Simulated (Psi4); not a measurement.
# BiH2Cl (SMILES [H][Bi]([H])[Cl]) at B3LYP/def2-SVP (core potential, sweep point 6)

What is the vertical ionisation energy of BiH2Cl at B3LYP/def2-SVP (core potential, sweep point 6)? 

The calculation is run with Psi4 1.11.

4 further runs of the same task are left out: 4 set aside as unsound or not needed.

### 1 The structure to begin with

BiH2Cl has 4 atoms, charge 0, and is taken as a singlet. As SMILES, `[H][Bi]([H])[Cl]`. Geometry: a GFN2-xTB relaxation, a rough one for these elements and not checked as a minimum.

Bond lengths: Bi1–Cl4 2.502 Å, Bi1–H2 1.771 Å, Bi1–H3 1.770 Å. Angles: H2–Bi1–Cl4 91.9°, H3–Bi1–Cl4 92.0°, H2–Bi1–H3 87.7°.

### 2 The energy at B3LYP/def2-SVP (core potential, sweep point 6)

Contents of biclh2.dat:

```
memory 1.6 GB

molecule {
  Bi     0.13942399     0.26614903     1.62095038
  H      2.86123433     0.25592561    -0.32603445
  H     -1.11293530     2.64331111    -0.37129339
  Cl    -1.88772301    -3.16538575    -0.92362254
  units bohr
  symmetry c1
}

set globals {
  puream true
  scf_type pk
  dft_radial_points 99
  dft_spherical_points 590
}

e = energy("b3lyp/def2-SVP")
```

Started as:

```console
psi4 biclh2.dat biclh2.out -n 1
```

biclh2.out:

```text
[...]
    !!!  WARNING: ECP capability is in beta. Please check occupations closely.  !!!
[...]
  Running in c1 symmetry.
[...]
  Nuclear repulsion =  102.430698228246726
[...]
  Multiplicity = 1
[...]
  Nalpha       = 21
  Nbeta        = 21
[...]
    Number of basis functions: 54
[...]
   @RKS iter   1:  -675.91576549572926   -1.81684e+00   6.32933e-03 ADIIS/DIIS
[...]
   @RKS iter   8:  -675.98487528242629   -9.97113e-09   2.66420e-07 DIIS
[...]
    Orbital Energies [Eh]
    ---------------------
    Doubly Occupied:
       1A   -101.463029     2A     -9.416373     3A     -7.184179
       4A     -7.176228     5A     -7.175997     6A     -6.004008
       7A     -3.740000     8A     -3.734793     9A     -3.731228
      10A     -1.096005    11A     -1.091762    12A     -1.087971
      13A     -1.087660    14A     -1.082590    15A     -0.773780
      16A     -0.623270    17A     -0.349467    18A     -0.347590
      19A     -0.315498    20A     -0.282286    21A     -0.270913
[...]
  @RKS Final Energy:  -675.98487528242629
   => Energetics <=
    Nuclear Repulsion Energy =            102.4306982282467260
    One-Electron Energy =               -1214.2812279818583647
    Two-Electron Energy =                 473.2458863002883618
    DFT Exchange-Correlation Energy =     -37.3802318291028897
    Empirical Dispersion Energy =           0.0000000000000000
    VV10 Nonlocal Energy =                  0.0000000000000000
    Total Energy =                       -675.9848752824261737
[...]
 Multipole Moments:
 ------------------------------------------------------------------------------------
     Multipole            Electronic (a.u.)      Nuclear  (a.u.)        Total (a.u.)
 ------------------------------------------------------------------------------------
 L = 1.  Multiply by 2.5417464519 to convert [e a0] to [Debye]
 Dipole X            :         21.6378403          -21.1405427            0.4972976
 Dipole Y            :         36.7362464          -35.8862966            0.8499498
 Dipole Z            :         32.2982939          -31.3250466            0.9732473
 Magnitude           :                                                    1.3845324
[...]
```

It took 3.9 s on 1 thread of Intel Xeon 6975P-C (Granite Rapids), shared host; peak memory 0.53 GiB.

### 3 The doublet cation

Contents of biclh2.dat:

```
memory 1.6 GB

molecule system {
  1 2
  Bi     0.13942399     0.26614903     1.62095038
  H      2.86123433     0.25592561    -0.32603445
  H     -1.11293530     2.64331111    -0.37129339
  Cl    -1.88772301    -3.16538575    -0.92362254
  units au
  symmetry c1
}

set basis def2-SVP
set reference uks
set puream true
set scf_type pk
set dft_radial_points 99
set dft_spherical_points 590
set maxiter 150

energy("b3lyp")
print_variables()
```

Started as:

```console
psi4 biclh2.dat biclh2.out -n 1
```

biclh2.out:

```text
[...]
    !!!  WARNING: ECP capability is in beta. Please check occupations closely.  !!!
[...]
  Running in c1 symmetry.
[...]
  Nuclear repulsion =  102.430698228246726
[...]
  Multiplicity = 2
[...]
  Nalpha       = 21
  Nbeta        = 20
[...]
    Number of basis functions: 54
[...]
   @UKS iter   1:  -675.57177262510584   -1.47285e+00   5.13604e-03 DIIS/ADIIS
[...]
   @UKS iter  13:  -675.62122055084933   -7.73275e-09   3.53283e-07 DIIS
[...]
   @S^2 Observed:                7.561029270E-01
[...]
    Orbital Energies [Eh]
    ---------------------
    Alpha Occupied:
       1A   -101.758988     2A     -9.710428     3A     -7.480813
       4A     -7.473578     5A     -7.467011     6A     -6.256892
       7A     -3.993189     8A     -3.986863     9A     -3.984807
      10A     -1.349440    11A     -1.342899    12A     -1.341733
      13A     -1.340930    14A     -1.335339    15A     -1.055312
      16A     -0.873135    17A     -0.610130    18A     -0.590677
      19A     -0.582534    20A     -0.541651    21A     -0.536852
    Alpha Virtual:
      22A     -0.307902    23A     -0.238259    24A     -0.206619
      25A      0.027929    26A      0.041087    27A      0.041148
[...]
  @UKS Final Energy:  -675.62122055084933
   => Energetics <=
    Nuclear Repulsion Energy =            102.4306982282467260
    One-Electron Energy =               -1203.2843054124286937
    Two-Electron Energy =                 462.3441957987865294
    DFT Exchange-Correlation Energy =     -37.1118091654538063
    Empirical Dispersion Energy =           0.0000000000000000
    VV10 Nonlocal Energy =                  0.0000000000000000
    Total Energy =                       -675.6212205508492161
[...]
 Multipole Moments:
 ------------------------------------------------------------------------------------
     Multipole            Electronic (a.u.)      Nuclear  (a.u.)        Total (a.u.)
 ------------------------------------------------------------------------------------
 L = 1.  Multiply by 2.5417464519 to convert [e a0] to [Debye]
 Dipole X            :         21.3298792          -21.1405427            0.1893365
 Dipole Y            :         36.2048455          -35.8862966            0.3185489
 Dipole Z            :         31.4654765          -31.3250466            0.1404299
 Magnitude           :                                                    0.3962856
[...]
```

It took 6.9 s on 1 thread of Intel Xeon 6975P-C (Granite Rapids), shared host; peak memory 0.53 GiB.

### 4 Results

Level: B3LYP/def2-SVP (core potential, sweep point 6).

| quantity | value |
| --- | --- |
| singlet BiH2Cl: total energy | -675.98488 Eh |
| singlet BiH2Cl: dipole moment | 3.52 D |
| singlet BiH2Cl: HOMO energy | -7.37 eV |
| singlet BiH2Cl: LUMO energy | -2.04 eV |
| singlet BiH2Cl: HOMO–LUMO gap | 5.34 eV |
| doublet cation: total energy | -675.62122 Eh |
| doublet cation: HOMO energy (highest over α and β) | -14.38 eV |
| doublet cation: LUMO energy (lowest over α and β) | -12.40 eV |
| doublet cation: ⟨S²⟩ | 0.756 |
| vertical ionisation energy (to the doublet cation) | 9.896 eV |

In words: Removing an electron at fixed nuclei costs 9.90 eV (228 kcal/mol). −ε(HOMO) before ionisation, 7.37 eV, is 2.52 eV below this ionisation energy.
